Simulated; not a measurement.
**Mg3GeN: a trial structure relaxed**

Where does this trial cell of Mg3GeN go when cell and atoms are let free?

Program: an electronic-structure code. Level of theory: DFT PBE, scalar-relativistic, plane waves, PAW. These are calculated values, not measurements.

2 further runs of the same task are left out: 1 that didn't finish, 1 set aside as unsound or not needed.

## (1) Starting point

It takes space group Pm-3m (No. 221, cubic). The conventional cell has a = 4.175 Å, b = 4.175 Å, c = 4.175 Å, α = 90.00°, β = 90.00°, γ = 90.00°. Mg (site symmetry 4/mmm) is surrounded by 2 N at 2.09 Å. Ge (site symmetry m-3m) has 12 Mg at 2.95 Å as nearest neighbours. N (site symmetry m-3m) has 6 Mg at 2.09 Å as nearest neighbours.

Coordinates:

```cif
data_structure
_symmetry_space_group_name_H-M 'P 1'
_symmetry_Int_Tables_number 1
_cell_length_a 4.1745
_cell_length_b 4.1745
_cell_length_c 4.1745
_cell_angle_alpha 90.000
_cell_angle_beta 90.000
_cell_angle_gamma 90.000
_cell_volume 72.75
loop_
_atom_site_label
_atom_site_type_symbol
_atom_site_fract_x
_atom_site_fract_y
_atom_site_fract_z
_atom_site_occupancy
Mg1 Mg 0.50000 0.00000 0.00000 1
Mg2 Mg 0.00000 0.50000 0.00000 1
Mg3 Mg 0.00000 0.00000 0.50000 1
Ge1 Ge 0.50000 0.50000 0.50000 1
N1 N 0.00000 0.00000 0.00000 1
```

The cell is invented: species swapped into a database cell of K3IO (Pm-3m, No. 221), with Mg on the K sites, Ge on the I sites and N on the O sites. The dimensions are guesses.

## (2) The guess as it stands, on a coarse mesh

Contents of input.yaml:

```yaml
crystal:
  lattice:
    - [4.17452713, 0.0, 0.0]
    - [0.0, 4.17452713, 0.0]
    - [0.0, 0.0, 4.17452713]
  atoms:
    - { symbol: Mg, position: [0.5, 0.0, 0.0] }
    - { symbol: Mg, position: [0.0, 0.5, 0.0] }
    - { symbol: Mg, position: [0.0, 0.0, 0.5] }
    - { symbol: Ge, position: [0.5, 0.5, 0.5] }
    - { symbol: "N", position: [0.0, 0.0, 0.0] }
basis:
  ecutwfc: 420
kpoints:
  mp_grid: { grid: [4, 4, 4] }
hamiltonian:
  xc: pbe
scf:
  occupations: { method: gaussian, width: 0.1 }
  lower_state_search: "off"
output:
  forces: true
  stress: true
  eigenvalues: true
```

Launch:

```sh
> dft run input.yaml --threads 1 --pin off --max-ram 2560MiB --backend cpu --events-out ev --progress --plain --runs-dir out
```

What it wrote (excerpt; [...] marks lines left out):

```text
[...]
SCF converged after 7 iterations
Free energy (F): -10452.435509 eV
[...]
E sigma→0 (E₀):  -10452.427682 eV
Entropy (-TS):   -0.015655 eV (-3.131 meV/atom)
Fermi energy:    9.281585 eV
[...]
--- Forces (eV/Å), atoms counted from 1 ---
  atom   1  Mg    -0.00000000    -0.00000000     0.00000000
  atom   2  Mg     0.00000000     0.00000000     0.00000000
  atom   3  Mg     0.00000000    -0.00000000     0.00000000
  atom   4  Ge     0.00000000    -0.00000000    -0.00000000
  atom   5  N      0.00000000     0.00000000    -0.00000000
[...]
--- Stress (GPa, compression-positive) ---
        6.334609      -0.000000       0.000000
       -0.000000       6.334609       0.000000
        0.000000       0.000000       6.334609
  P = ⅓ Tr σ = 6.3346 GPa (63.346 kbar)
--- Band table (eV; the first three rows and the last of 10) ---
[...]
```

Wall time 1.4 s (1 thread of Arm Neoverse V2, shared host); peak memory 0.3 GiB.

Read-out: pressure 6.3 GPa, largest force 0.00 eV/Å, gap on this mesh none (metal). A cheap, loose relaxation comes first.

## (3) A loose first relaxation

input.yaml: that of step 2 with these lines changed.

```diff
@@ -24 +24,6 @@
   eigenvalues: true
+relax:
+  adjacent_minimum: "off"
+  f_tol: 0.04
+  max_steps: 70
+  cell: { stress_tol: 0.4 }
```

Launch:

```sh
> dft run input.yaml --threads 1 --pin off --max-ram 2560MiB --backend cpu --events-out ev --progress --plain --runs-dir out
```

What it wrote:

```text
Warning: RAYON_NUM_THREADS=1 ignored (pool sized by the plan → 1); use --threads N
Engine: dft, aarch64-unknown-linux-gnu
Pseudopotentials: kind: paw
Pseudopotential: Mg, paw, valence charge 10, recommended cutoff 420 eV (normal), Mg.paw
Pseudopotential: Ge, paw, valence charge 14, recommended cutoff 420 eV (normal), Ge.paw
Pseudopotential: N, paw, valence charge 5, recommended cutoff 420 eV (normal), N.paw
Functional definition: PBE
  parameter kappa = 0.804
  parameter beta = 0.06672455060314922
  exchange = pbe_x(kappa = kappa, mu = beta*pi^2/3)
  correlation = pbe_c(beta = beta)
Crystal: 5 atoms, lattice volume = 72.748 Å³
Basis set: ecut = 420 eV, 1365 PW (Γ), exchange–correlation on 60×60×60 points (8 copies of the dense FFT grid, shifted against one another)
Bands: 30, of which v1, the nominal top of the filled ones, is band 25 counted from 1 (24 counted from 0)
Symmetry: 48 space group operations
Space group: Pm-3m (ITA 221), of the structure as read, at distance tolerance 4.2e-5 Å
k-points: 10 of 64
Non-local potential: Mg, projectors of the file, l = 0: 3, l = 1: 2, l = 2: 1
Non-local potential: Ge, projectors of the file, l = 0: 2, l = 1: 2, l = 2: 3, l = 3: 1
Non-local potential: N, projectors of the file, l = 0: 2, l = 1: 2, l = 2: 1
PAW form: soft (Blöchl's): semilocal exchange-correlation on the pseudo side does not see the compensation charge
PAW one-centre angular grid: Mg, 110 points (default); XC on 64 Gauss nodes
PAW one-centre angular grid: Ge, 590 points (default); XC on 64 Gauss nodes
PAW one-centre angular grid: N, 110 points (default); XC on 64 Gauss nodes
Initial density: superposition of atomic densities (neutral atoms: chi_scale 0, normalization atom), corrected by the library's trained network
Initial wavefunctions: pseudopotential atomic-orbital guess
Functional: x = pbe(κ = 0.804, μ = 0.2195149727645171), c = pbe(β = 0.06672455060314922)
SCF iter   1: F=—  HF=-10452.442038 eV  |F-HF|=—  |Δ(HF+E_count)|=         —  Δρ=3.82e-3  dr2=2.28e-2  ethr=1.77e-3  ⟨swp⟩=6.0  Hψ=1262  notcnv=0
preconditioner: auto → Resta (q_TF=auto, 2.554 Å⁻¹)  ε∞=4.2  [insulator: Δε(μ)=0.111 eV  Ē_g=9.400 eV  σ=0.100 eV  W_gap=0.54  n_scr=18 (ndim 8)  ℏωp=16.9 eV  f_vac=0.000  D(μ)=3.53/eV (n_scr^D=26)  ε∞_Penn≈4.2]
SCF iter   2: F=—  HF=-10452.436627 eV  |F-HF|=—  |Δ(HF+E_count)|=   5.41e-3  Δρ=1.83e-3  dr2=2.44e-3  ethr=4.66e-5  ⟨swp⟩=2.1  Hψ=468  notcnv=0
SCF iter   3: F=—  HF=-10452.436069 eV  |F-HF|=—  |Δ(HF+E_count)|=   5.58e-4  Δρ=7.21e-4  dr2=7.87e-4  ethr=4.97e-6  ⟨swp⟩=2.0  Hψ=372  notcnv=0  defer=2
SCF iter   4: F=—  HF=-10452.435844 eV  |F-HF|=—  |Δ(HF+E_count)|=   2.25e-4  Δρ=1.50e-4  dr2=1.12e-5  ethr=1.61e-6  ⟨swp⟩=2.0  Hψ=363  notcnv=0  defer=2
SCF iter   5: F=—  HF=-10452.435509 eV  |F-HF|=—  |Δ(HF+E_count)|=   3.35e-4  Δρ=5.64e-5  dr2=2.14e-6  ethr=2.28e-8  ⟨swp⟩=2.3  Hψ=500  notcnv=0  defer=2
SCF iter   6: F=—  HF=-10452.435509 eV  |F-HF|=—  |Δ(HF+E_count)|=   2.70e-7  Δρ=1.37e-5  dr2=9.34e-8  ethr=2.04e-10  ⟨swp⟩=7.1  Hψ=1392  notcnv=0
SCF iter   7: F=-10452.435509 eV  HF=-10452.435509 eV  |F-HF|=6.01e-9  |Δ(HF+E_count)|=   9.96e-8  Δρ=5.10e-6  dr2=8.21e-9  ethr=1.91e-10  ⟨swp⟩=4.1  Hψ=949  notcnv=0
SCF 1 converged in 7 iterations: F = -10452.435509 eV  dr2 = 8.21e-9
relax step   1: F+E_penalty+E_count = -10452.43550894 eV  Δ(F+E_penalty+E_count) = +0.000e0 eV  max|allowed force component| = 3.890e-29 eV/Å  Δτ_max = 0.0000 Å  P = +6.335 GPa  Ω = 72.748 Å³  (7 SCF iters, dr2 threshold 1.00e-7 eV, accepted)
Crystal: 5 atoms, lattice volume = 76.267 Å³
Basis set: ecut = 420 eV, 1503 PW (Γ), exchange–correlation on 60×60×60 points (8 copies of the dense FFT grid, shifted against one another)
Initial density: handed on by an earlier stage of this run
Initial wavefunctions: those handed on with the density
iter 1 solved again at ethr=8.54e-5 eV; its pass at ethr=3.10e-3 eV (dr2=4.18e-2 eV) is discarded
SCF iter   1: F=—  HF=-10452.529346 eV  |F-HF|=—  |Δ(HF+E_count)|=         —  Δρ=5.90e-3  dr2=4.21e-2  ethr=8.54e-5  ⟨swp⟩=1.1  Hψ=1434  notcnv=0
preconditioner: auto → Resta (q_TF=auto, 2.534 Å⁻¹)  ε∞=4.3  [insulator: Δε(μ)=0.131 eV  Ē_g=9.050 eV  σ=0.100 eV  W_gap=0.62  n_scr=18 (ndim 8)  ℏωp=16.5 eV  f_vac=0.000  D(μ)=3.00/eV (n_scr^D=26)  ε∞_Penn≈4.3]
SCF iter   2: F=—  HF=-10452.521897 eV  |F-HF|=—  |Δ(HF+E_count)|=   7.45e-3  Δρ=2.16e-3  dr2=7.02e-3  ethr=8.54e-5  ⟨swp⟩=1.7  Hψ=320  notcnv=0
SCF iter   3: F=—  HF=-10452.520456 eV  |F-HF|=—  |Δ(HF+E_count)|=   1.44e-3  Δρ=4.72e-4  dr2=1.68e-4  ethr=1.43e-5  ⟨swp⟩=1.9  Hψ=357  notcnv=0
SCF iter   4: F=—  HF=-10452.520095 eV  |F-HF|=—  |Δ(HF+E_count)|=   3.60e-4  Δρ=1.84e-4  dr2=2.58e-5  ethr=3.43e-7  ⟨swp⟩=2.2  Hψ=428  notcnv=0
SCF iter   5: F=—  HF=-10452.520076 eV  |F-HF|=—  |Δ(HF+E_count)|=   1.89e-5  Δρ=4.94e-5  dr2=1.79e-6  ethr=5.27e-8  ⟨swp⟩=2.0  Hψ=420  notcnv=0
SCF iter   6: F=-10452.520076 eV  HF=-10452.520076 eV  |F-HF|=1.19e-7  |Δ(HF+E_count)|=   1.68e-7  Δρ=1.50e-5  dr2=1.63e-7  ethr=1.02e-9  ⟨swp⟩=5.7  Hψ=1183  notcnv=0
SCF 2 converged in 6 iterations: F = -10452.520076 eV  dr2 = 1.63e-7
relax step   2: F+E_penalty+E_count = -10452.52007597 eV  Δ(F+E_penalty+E_count) = -8.457e-2 eV  max|allowed force component| = 6.101e-29 eV/Å  Δτ_max = 0.0000 Å  P = +1.770 GPa  Ω = 76.267 Å³  energy of the carried Pulay correction = -2.589e-3 eV  (6 SCF iters, dr2 threshold 5.00e-7 eV, accepted)
Crystal: 5 atoms, lattice volume = 77.726 Å³
iter 1 solved again at ethr=1.25e-5 eV; its pass at ethr=3.10e-3 eV (dr2=6.11e-3 eV) is discarded
SCF iter   1: F=—  HF=-10452.529290 eV  |F-HF|=—  |Δ(HF+E_count)|=         —  Δρ=2.20e-3  dr2=5.99e-3  ethr=1.25e-5  ⟨swp⟩=1.6  Hψ=1402  notcnv=0
preconditioner: auto → Resta (q_TF=auto, 2.526 Å⁻¹)  ε∞=4.3  [insulator: Δε(μ)=0.113 eV  Ē_g=8.976 eV  σ=0.100 eV  W_gap=0.55  n_scr=18 (ndim 8)  ℏωp=16.3 eV  f_vac=0.000  D(μ)=3.47/eV (n_scr^D=26)  ε∞_Penn≈4.3]
SCF iter   2: F=—  HF=-10452.528235 eV  |F-HF|=—  |Δ(HF+E_count)|=   1.06e-3  Δρ=8.09e-4  dr2=1.01e-3  ethr=1.22e-5  ⟨swp⟩=1.7  Hψ=320  notcnv=0
SCF iter   3: F=—  HF=-10452.528030 eV  |F-HF|=—  |Δ(HF+E_count)|=   2.05e-4  Δρ=1.77e-4  dr2=2.43e-5  ethr=2.07e-6  ⟨swp⟩=1.9  Hψ=359  notcnv=0
SCF iter   4: F=—  HF=-10452.527710 eV  |F-HF|=—  |Δ(HF+E_count)|=   3.20e-4  Δρ=6.78e-5  dr2=3.69e-6  ethr=4.95e-8  ⟨swp⟩=2.1  Hψ=440  notcnv=0
iter 5 did not close the SCF: its close was put off for the readings that it lacked (scf_convergence_deferred on its scf_iter line)
SCF iter   5: F=-10452.527707 eV  HF=-10452.527707 eV  |F-HF|=1.18e-7  |Δ(HF+E_count)|=   2.66e-6  Δρ=1.86e-5  dr2=2.74e-7  ethr=7.54e-9  ⟨swp⟩=2.0  Hψ=420  notcnv=0
SCF iter   6: F=-10452.527707 eV  HF=-10452.527707 eV  |F-HF|=3.62e-8  |Δ(HF+E_count)|=   2.85e-8  Δρ=7.29e-6  dr2=3.48e-8  ethr=5.59e-10  ⟨swp⟩=2.8  Hψ=1064  notcnv=0
SCF 3 converged in 6 iterations: F = -10452.527707 eV  dr2 = 3.48e-8
relax step   3: F+E_penalty+E_count = -10452.52770730 eV  Δ(F+E_penalty+E_count) = -7.631e-3 eV  max|allowed force component| = 7.828e-29 eV/Å  Δτ_max = 0.0000 Å  P = +0.158 GPa  Ω = 77.726 Å³  energy of the carried Pulay correction = -3.626e-3 eV  (6 SCF iters, dr2 threshold 5.00e-7 eV, accepted)
Initial wavefunctions: pseudopotential atomic-orbital guess (no wavefunctions were taken with the density)
iter 1 solved again at ethr=6.57e-8 eV; its pass at ethr=3.10e-3 eV (dr2=3.22e-5 eV) is discarded
SCF iter   1: F=—  HF=-10452.529215 eV  |F-HF|=—  |Δ(HF+E_count)|=         —  Δρ=9.34e-4  dr2=2.45e-5  ethr=6.57e-8  ⟨swp⟩=2.9  Hψ=2004  notcnv=0
preconditioner: auto → Resta (q_TF=auto, 2.526 Å⁻¹)  ε∞=4.3  [insulator: Δε(μ)=0.106 eV  Ē_g=8.995 eV  σ=0.100 eV  W_gap=0.52  n_scr=18 (ndim 8)  ℏωp=16.3 eV  f_vac=0.000  D(μ)=3.67/eV (n_scr^D=26)  ε∞_Penn≈4.3]
SCF iter   2: F=—  HF=-10452.531839 eV  |F-HF|=—  |Δ(HF+E_count)|=   2.62e-3  Δρ=4.69e-4  dr2=4.41e-6  ethr=5.00e-8  ⟨swp⟩=2.0  Hψ=369  notcnv=0
SCF iter   3: F=—  HF=-10452.532757 eV  |F-HF|=—  |Δ(HF+E_count)|=   9.18e-4  Δρ=6.56e-5  dr2=1.46e-7  ethr=8.99e-9  ⟨swp⟩=2.0  Hψ=371  notcnv=0
SCF iter   4: F=—  HF=-10452.532775 eV  |F-HF|=—  |Δ(HF+E_count)|=   1.76e-5  Δρ=3.16e-6  dr2=4.39e-9  ethr=2.98e-10  ⟨swp⟩=2.0  Hψ=423  notcnv=0
iter 5 did not close the SCF: its close was put off for the readings that it lacked (scf_convergence_deferred on its scf_iter line)
SCF iter   5: F=-10452.532775 eV  HF=-10452.532775 eV  |F-HF|=2.20e-9  |Δ(HF+E_count)|=   2.22e-9  Δρ=1.55e-6  dr2=1.65e-9  ethr=8.95e-12  ⟨swp⟩=2.4  Hψ=505  notcnv=0
SCF iter   6: F=-10452.532775 eV  HF=-10452.532775 eV  |F-HF|=1.46e-11  |Δ(HF+E_count)|=   2.94e-9  Δρ=3.93e-7  dr2=1.28e-10  ethr=3.36e-12  ⟨swp⟩=2.6  Hψ=1035  notcnv=0
SCF 4 converged in 6 iterations: F = -10452.532775 eV  dr2 = 1.28e-10
relax step   4: F+E_penalty+E_count = -10452.53277451 eV  Δ(F+E_penalty+E_count) = -5.067e-3 eV  max|allowed force component| = 2.777e-29 eV/Å  Δτ_max = 0.0000 Å  P = +0.255 GPa  Ω = 77.726 Å³  stress off target by 2.55e-1 GPa  SCF on the basis re-selected at this cell (its energy is not comparable with the rows above)  (6 SCF iters)
basis re-selected at this cell: Δ(F+E_penalty+E_count) = -5.067e-3 eV, ΔP = +0.097 GPa vs the last step (what re-selecting the basis moved, of the pressure what is left beyond the Pulay correction that the steps carried, after the strain that the cell walked since its last selection, with what the two solves' SCF thresholds leave and, on support functions, any second-order correction that the steps lacked; it is no measure of the basis error at this ecutwfc). This SCF's stress stands 2.55e-1 GPa from its target on what of the cell is left free (relax.cell.stress_tol is 4.00e-1 GPa) and its largest allowed force component is 2.78e-29 eV/Å (relax.f_tol is 4.00e-2 eV/Å): within both
SCF converged after 6 iterations
Free energy (F): -10452.532775 eV
Harris-Foulkes:  -10452.532775 eV  (|F-HF|=1.46e-11)
Internal energy: -10452.514454 eV  (E = F + TS)
E sigma→0 (E₀):  -10452.523614 eV
Entropy (-TS):   -0.018321 eV (-3.664 meV/atom)
Fermi energy:    8.544019 eV
--- Per-component energies (eV) ---
  E_band       = -1108.038140
  E_kinetic    = 471.694847
  E_local      = -6897.172095  (includes V_loc(G=0)·N_el)
  E_nonlocal   = 748.051799
  E_hartree    = 2618.877606
  E_xc         = -224.864020
  E_vxc        = -256.196766  (∫ρ·V_xc dr)
  E_paw        = -3022.087291  (= ΣΔE_a)
  E_vpaw       = -412.171699  (= ΣTr[D̂ρ^β])
  E_aug_tail   = 0.000385  (compensation charges beyond the density's cutoff)
  E_ewald      = -4147.015686
  E_smearing   = -0.018321  (= −TS)
  E_closure    = -0.000000  (closes the sum)
  Σ components = -10452.532775   (vs F -10452.532775, Δ=0.00e0)
--- Forces (eV/Å), atoms counted from 1 ---
  atom   1  Mg     0.00000000     0.00000000     0.00000000
  atom   2  Mg    -0.00000000     0.00000000    -0.00000000
  atom   3  Mg    -0.00000000    -0.00000000     0.00000000
  atom   4  Ge     0.00000000     0.00000000    -0.00000000
  atom   5  N     -0.00000000     0.00000000    -0.00000000
  max |Σ_I F_I| component: 2.95e-29 eV/Å
--- Stress (GPa, compression-positive) ---
        0.255061       0.000000       0.000000
       -0.000000       0.255061       0.000000
        0.000000       0.000000       0.255061
  P = ⅓ Tr σ = 0.2551 GPa (2.551 kbar)
--- Band table (eV; the first three rows and the last of 10) ---
  k-point 0: bands = ["-66.9453", "-66.9385", "-66.9385", "-33.7471", "-33.7471", "-33.7471", "-33.7376", "-33.7376", "-33.7376", "-33.6074", "-33.6074", "-33.6074", "-15.2907", "-15.2907", "-15.2907", "-15.2879", "-15.2879", "-5.4817", "-0.2622", "4.9207", "4.9207", "4.9207", "9.0615", "9.0615", "9.0615", "9.8563", "9.8563", "10.6626", "15.2444", "15.2444"]
  k-point 1: bands = ["-66.9444", "-66.9394", "-66.9385", "-33.7458", "-33.7453", "-33.7453", "-33.7386", "-33.7386", "-33.7378", "-33.6095", "-33.6082", "-33.6082", "-15.2911", "-15.2911", "-15.2907", "-15.2878", "-15.2863", "-5.3665", "-0.2661", "4.5957", "5.1328", "5.1328", "6.8055", "8.6590", "8.6590", "10.2852", "11.2048", "13.5629", "14.2685", "14.2685"]
  k-point 2: bands = ["-66.9430", "-66.9408", "-66.9385", "-33.7444", "-33.7424", "-33.7424", "-33.7407", "-33.7407", "-33.7380", "-33.6116", "-33.6089", "-33.6089", "-15.2914", "-15.2914", "-15.2907", "-15.2876", "-15.2848", "-5.2428", "-0.3026", "4.7400", "5.3308", "5.4009", "5.4009", "8.1842", "8.1842", "10.9923", "12.4606", "13.2825", "14.0649", "14.0649"]
  k-point 9: bands = ["-66.9408", "-66.9408", "-66.9408", "-33.7583", "-33.7583", "-33.7583", "-33.7239", "-33.7239", "-33.7239", "-33.6533", "-33.5906", "-33.5906", "-15.2925", "-15.2925", "-15.2925", "-15.2831", "-15.2831", "-4.9295", "1.1713", "4.3400", "4.3400", "4.3400", "5.5174", "5.5174", "5.5174", "12.3303", "12.3303", "12.3303", "15.3811", "18.0973"]
--- Relaxed structure (3 steps of the walk, 3 accepted, 1 SCFs on fresh bases) ---
  F+E_penalty+E_count = -10452.53277451 eV   max|allowed force component| = 2.777e-29 eV/Å   (the final SCF, on the basis selected at the relaxed cell)
  cell:  # Å, volume = 77.7256 Å³
    - [4.267643142548457, -6.419766481290789e-35, -2.5679065925163143e-34]
    - [-6.419766481290789e-35, 4.267643142548457, -1.2839532962581572e-34]
    - [0.0, -1.2839532962581572e-34, 4.267643142548457]
  atoms:
    - { symbol: Mg, position: [0.49999999999999994, -6.728062240298305e-37, -9.61151748689847e-38] }
    - { symbol: Mg, position: [2.883455245973735e-36, 0.49999999999999994, -9.61151748689847e-38] }
    - { symbol: Mg, position: [3.364031120220751e-36, 3.6523766448756085e-36, 0.49999999999999994] }
    - { symbol: Ge, position: [0.49999999999999994, 0.49999999999999994, 0.49999999999999994] }
    - { symbol: N, position: [-1.4417276230571492e-36, -1.6339579727231754e-36, -9.611517486548807e-38] }
```

Wall time 5.2 s (1 thread of Arm Neoverse V2, shared host); peak memory 0.32 GiB.

Step by step:

```csv
step,E - E(step 1) (eV/cell),largest force component (eV/Å),pressure (GPa),volume (Å³)
1,0.0000,0.0000,6.33,72.75
2,-0.0846,0.0000,1.77,76.27
3,-0.0922,0.0000,0.16,77.73
4,-0.0973,0.0000,0.26,77.73
```

Step 1 is the start. Step 4 repeats the geometry before it on a plane-wave basis chosen anew for that cell, so its energy need not be comparable with the rows above.

|  | before | after | change |
| --- | --- | --- | --- |
| a (Å) | 4.175 | 4.268 | +2.2 % |
| b (Å) | 4.175 | 4.268 | +2.2 % |
| c (Å) | 4.175 | 4.268 | +2.2 % |
| volume (Å³/atom) | 14.55 | 15.55 | +6.8 % |
| shortest distance (Å) | 2.087 | 2.134 | +2.2 % |
| space group (0.01 Å) | Pm-3m | Pm-3m | same |

The run keeps the 48 symmetry operations of the start, so it could not have lowered the symmetry.

[end of part 1 of 2]
